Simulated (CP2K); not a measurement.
**C2H7FNSi− (SMILES CN[Si-](C)F) at PM6**

Aim: the vertical ionisation energy of C2H7FNSi− at PM6, from 2 runs. The job is set up through an ASE script.

The calculation is run with CP2K 2026.2.

1 further run of the same task is left out (it didn't finish).

### Step 1. The molecule

C2H7FNSi− has 12 atoms, charge -1, and is taken as a singlet. SMILES: `CN[Si-](C)F`. The shape is that of a GFN2-xTB optimisation. This is one conformer, not always the lowest.

Bond lengths: C1–N2 1.432 Å, N2–Si3 1.789 Å, Si3–C4 1.929 Å, Si3–F5 1.744 Å, C1–H6 1.108 Å, C1–H7 1.090 Å, C1–H8 1.105 Å, N2–H9 1.013 Å, C4–H10 1.095 Å, C4–H11 1.096 Å, C4–H12 1.094 Å. Some angles: C1–N2–Si3 122.6°, N2–Si3–C4 101.3°, N2–Si3–F5 100.4°, C4–Si3–F5 95.9°, C1–N2–H9 110.5°, Si3–N2–H9 111.8°, N2–C1–H6 114.3°, N2–C1–H7 108.7°, N2–C1–H8 111.5°, Si3–C4–H10 109.4°.

### Step 2. Energy and forces at PM6

molecule.xyz

```xyz
12

C     -1.440500    -0.342970     0.516830
N     -0.236400    -0.140010     1.265460
Si     1.180740     0.721740     0.595890
C      1.409930    -0.181040    -1.093510
F      0.404430     2.138600    -0.061430
H     -2.051620     0.571430     0.379940
H     -1.178210    -0.714130    -0.474440
H     -2.093210    -1.096150     0.994980
H     -0.451110     0.165450     2.207230
H      2.357250     0.129540    -1.545910
H      0.627380     0.010990    -1.837140
H      1.471330    -1.263460    -0.947910
```

calc.py

```python
import numpy as np
from ase.io import read
from ase.calculators.cp2k import CP2K

atoms = read("molecule.xyz")
atoms.set_cell([12.5, 11.4, 12.0])
atoms.center()
cp2k_input = """
&FORCE_EVAL
  METHOD QS
  &DFT
    CHARGE -1
    MULTIPLICITY 1
    # Quickstep
    &QS
      METHOD PM6
      EPS_DEFAULT 1.0E-10
      &SE
        &COULOMB
          CUTOFF [angstrom] 50
          RC_RANGE [angstrom] 0
        &END COULOMB
        &EXCHANGE
          CUTOFF [angstrom] 50
          RC_RANGE [angstrom] 0
        &END EXCHANGE
      &END SE
    &END QS
    &POISSON
      PERIODIC NONE
      POISSON_SOLVER ANALYTIC
    &END POISSON
    # self-consistent field
    &SCF
      SCF_GUESS ATOMIC
      EPS_SCF 1.0E-06
      MAX_SCF 40
      &OT ON
        MINIMIZER DIIS
        PRECONDITIONER FULL_SINGLE_INVERSE
      &END OT
      &OUTER_SCF
        EPS_SCF 1.0E-06
        MAX_SCF 10
      &END OUTER_SCF
    &END SCF
    &PRINT
      &MOMENTS
        PERIODIC F
        REFERENCE COM
        MAX_MOMENT 1
      &END MOMENTS
      &MO_CUBES
        NLUMO 3
        NHOMO -1
        WRITE_CUBE F
      &END MO_CUBES
      &HIRSHFELD OFF
      &END HIRSHFELD
    &END PRINT
  &END DFT
  &SUBSYS
  &END SUBSYS
&END FORCE_EVAL
"""
cp2k = CP2K(command="cp2k.psmp -s", label="run", inp=cp2k_input, basis_set=None, basis_set_file=None, potential_file=None, pseudo_potential=None, xc=None, cutoff=None, max_scf=None, charge=None, uks=False,
            force_eval_method=None, print_level="LOW", poisson_solver=None, stress_tensor=False)
atoms.calc = cp2k
print("E / eV:", round(atoms.get_potential_energy(), 6))
forces = atoms.get_forces()
print(np.array2string(forces, precision=5, suppress_small=True))
print("largest force / (eV/A): %.4f" % np.linalg.norm(forces, axis=1).max())
```

The run is started by

```bash
$ OMP_NUM_THREADS=1 python calc.py
```

Standard output:

```text
E / eV: -1066.063723
[[-1.76291 -0.45517 -0.65848]
 [ 1.16127  0.41682  1.36748]
 [-0.44689  0.87759 -0.85773]
 [ 0.44674 -0.32575 -0.69744]
 [ 0.68519 -0.38925  0.45011]
 [-0.01441 -0.01843 -0.03376]
 [-0.12053 -0.18402 -0.50653]
 [-0.03759 -0.05101 -0.01416]
 [ 0.06722 -0.06789  0.48052]
 [ 0.06622  0.13463  0.07272]
 [ 0.02109  0.06208  0.23799]
 [-0.06539  0.0004   0.15927]]
largest force / (eV/A): 1.9361
```

run.out:

```text
CP2K| version string:                                       CP2K version 2026.2
 CP2K| Input file name                                                   run.inp

[... 11 lines left out ...]
 GLOBAL| CPU model name           Intel(R) Xeon(R) Platinum 8259CL CPU @ 2.50GHz
[... 13 lines left out ...]
 *** WARNING in qs_kind_types.F:2264 :: Information provided in the input ***
[... 90 lines left out ...]
  Heat of formation [kcal/mol]:                               -99.61778611510221
[... 30 lines left out ...]
  Total energy [eV]:                                        -1066.06372293776053
[... 7 lines left out ...]
 SE_DIPOLE| Dipole type                                             non-periodic
[... 4 lines left out ...]
 *** WARNING in qs_scf_post_se.F:140 :: Printing of MO cube files not ***
[... 28 lines left out ...]
 -------------------------------------------------------------------------------
```

It took 3.3 s on 1 thread of Intel Xeon Platinum 8259CL at 2.50GHz (Skylake/Cascade Lake), shared host; peak memory 0.19 GiB.

### Step 3. Doublet neutral C2H7FNSi at the same level

molecule.xyz is that of step 2.

run.py

```python
import numpy as np
from ase.io import read
from ase.calculators.cp2k import CP2K

atoms = read("molecule.xyz")
atoms.set_cell([12.5, 11.4, 12.0])
atoms.center()
template = """
&FORCE_EVAL
  METHOD Quickstep
  &DFT
    MULTIPLICITY 2
    UNRESTRICTED_KOHN_SHAM T
    ! Quickstep
    &QS
      METHOD PM6
      EPS_DEFAULT 1.0E-10
      &SE
        &COULOMB
          CUTOFF [angstrom] 50
          RC_RANGE [angstrom] 0
        &END COULOMB
        &EXCHANGE
          CUTOFF [angstrom] 50
          RC_RANGE [angstrom] 0
        &END EXCHANGE
      &END SE
    &END QS
    &POISSON
      PERIODIC NONE
      POISSON_SOLVER ANALYTIC
    &END POISSON
    ! self-consistent field
    &SCF
      SCF_GUESS ATOMIC
      EPS_SCF 1.0E-06
      MAX_SCF 150
      &DIAGONALIZATION
        ALGORITHM STANDARD
      &END DIAGONALIZATION
      &MIXING
        METHOD DIRECT_P_MIXING
        ALPHA 0.4
      &END MIXING
    &END SCF
    ! extra output
    &PRINT
      &MOMENTS
        PERIODIC F
        REFERENCE COM
        MAX_MOMENT 1
      &END MOMENTS
      &MO ON
        ENERGIES T
        OCCUPATION_NUMBERS T
        NDIGITS 6
        &EACH
          QS_SCF 0
        &END EACH
        ADD_LAST NUMERIC
      &END MO
      &HIRSHFELD OFF
      &END HIRSHFELD
    &END PRINT
  &END DFT
  &SUBSYS
  &END SUBSYS
&END FORCE_EVAL
"""
calc = CP2K(command="cp2k.psmp -s", label="calc", inp=template, basis_set=None, basis_set_file=None, potential_file=None, pseudo_potential=None, xc=None, cutoff=None, max_scf=None, charge=None, uks=False,
            force_eval_method=None, print_level="LOW", poisson_solver=None, stress_tensor=False)
atoms.calc = calc
print("E / eV:", round(atoms.get_potential_energy(), 6))
forces = atoms.get_forces()
print(np.array2string(forces, precision=5, suppress_small=True))
print("largest force / (eV/A): %.4f" % np.linalg.norm(forces, axis=1).max())
```

The run is started by

```bash
$ OMP_NUM_THREADS=1 python run.py
```

Standard output:

```text
E / eV: -1064.205988
[[-1.55154 -0.21584 -0.90663]
 [ 2.69343  1.11982  1.48377]
 [-3.39111  0.76338 -3.10928]
 [ 0.93807  0.25544  0.7974 ]
 [ 1.70432 -1.61603  1.3232 ]
 [-0.07602  0.01911 -0.03324]
 [-0.18992 -0.25323 -0.58503]
 [ 0.00172 -0.08125  0.04851]
 [-0.06436 -0.17874  0.65726]
 [ 0.15094  0.12004 -0.09195]
 [-0.13706  0.19741  0.27154]
 [-0.07845 -0.13012  0.14445]]
largest force / (eV/A): 4.6637
```

calc.out:

```text
CP2K| version string:                                       CP2K version 2026.2
 CP2K| Input file name                                                  calc.inp

[... 16 lines left out ...]
 *** WARNING in qs_kind_types.F:2264 :: Information provided in the input ***
[... 8 lines left out ...]
 *** WARNING in qs_kind_types.F:2264 :: Information provided in the input ***
[... 88 lines left out ...]
  *** SCF run converged in    20 steps ***
[... 33 lines left out ...]
 SE_DIPOLE| Dipole type                                             non-periodic
[... 2 lines left out ...]
 SE_DIPOLE| Derivative [a.u.]       0.00000000       0.00000000       0.00000000
[... 27 lines left out ...]
 -------------------------------------------------------------------------------
```

Wall time 2.5 s (1 thread of Intel Xeon Platinum 8259CL at 2.50GHz (Skylake/Cascade Lake), shared host); peak memory 0.19 GiB.

### Step 4. Results

Level: PM6.

| quantity | value |
| --- | --- |
| singlet C2H7FNSi−: total energy | -39.17712 Eh |
| singlet C2H7FNSi−: heat of formation | -100.0 kcal/mol |
| doublet neutral C2H7FNSi: total energy | -39.10885 Eh |
| doublet neutral C2H7FNSi: dipole moment | 1.95 D |
| doublet neutral C2H7FNSi: HOMO energy (highest over α and β) | -7.61 eV |
| doublet neutral C2H7FNSi: heat of formation | -57.2 kcal/mol |
| vertical detachment energy (to the doublet neutral) | 1.858 eV |

**Reading.** Removing an electron at fixed nuclei costs 1.86 eV (179 kJ/mol).
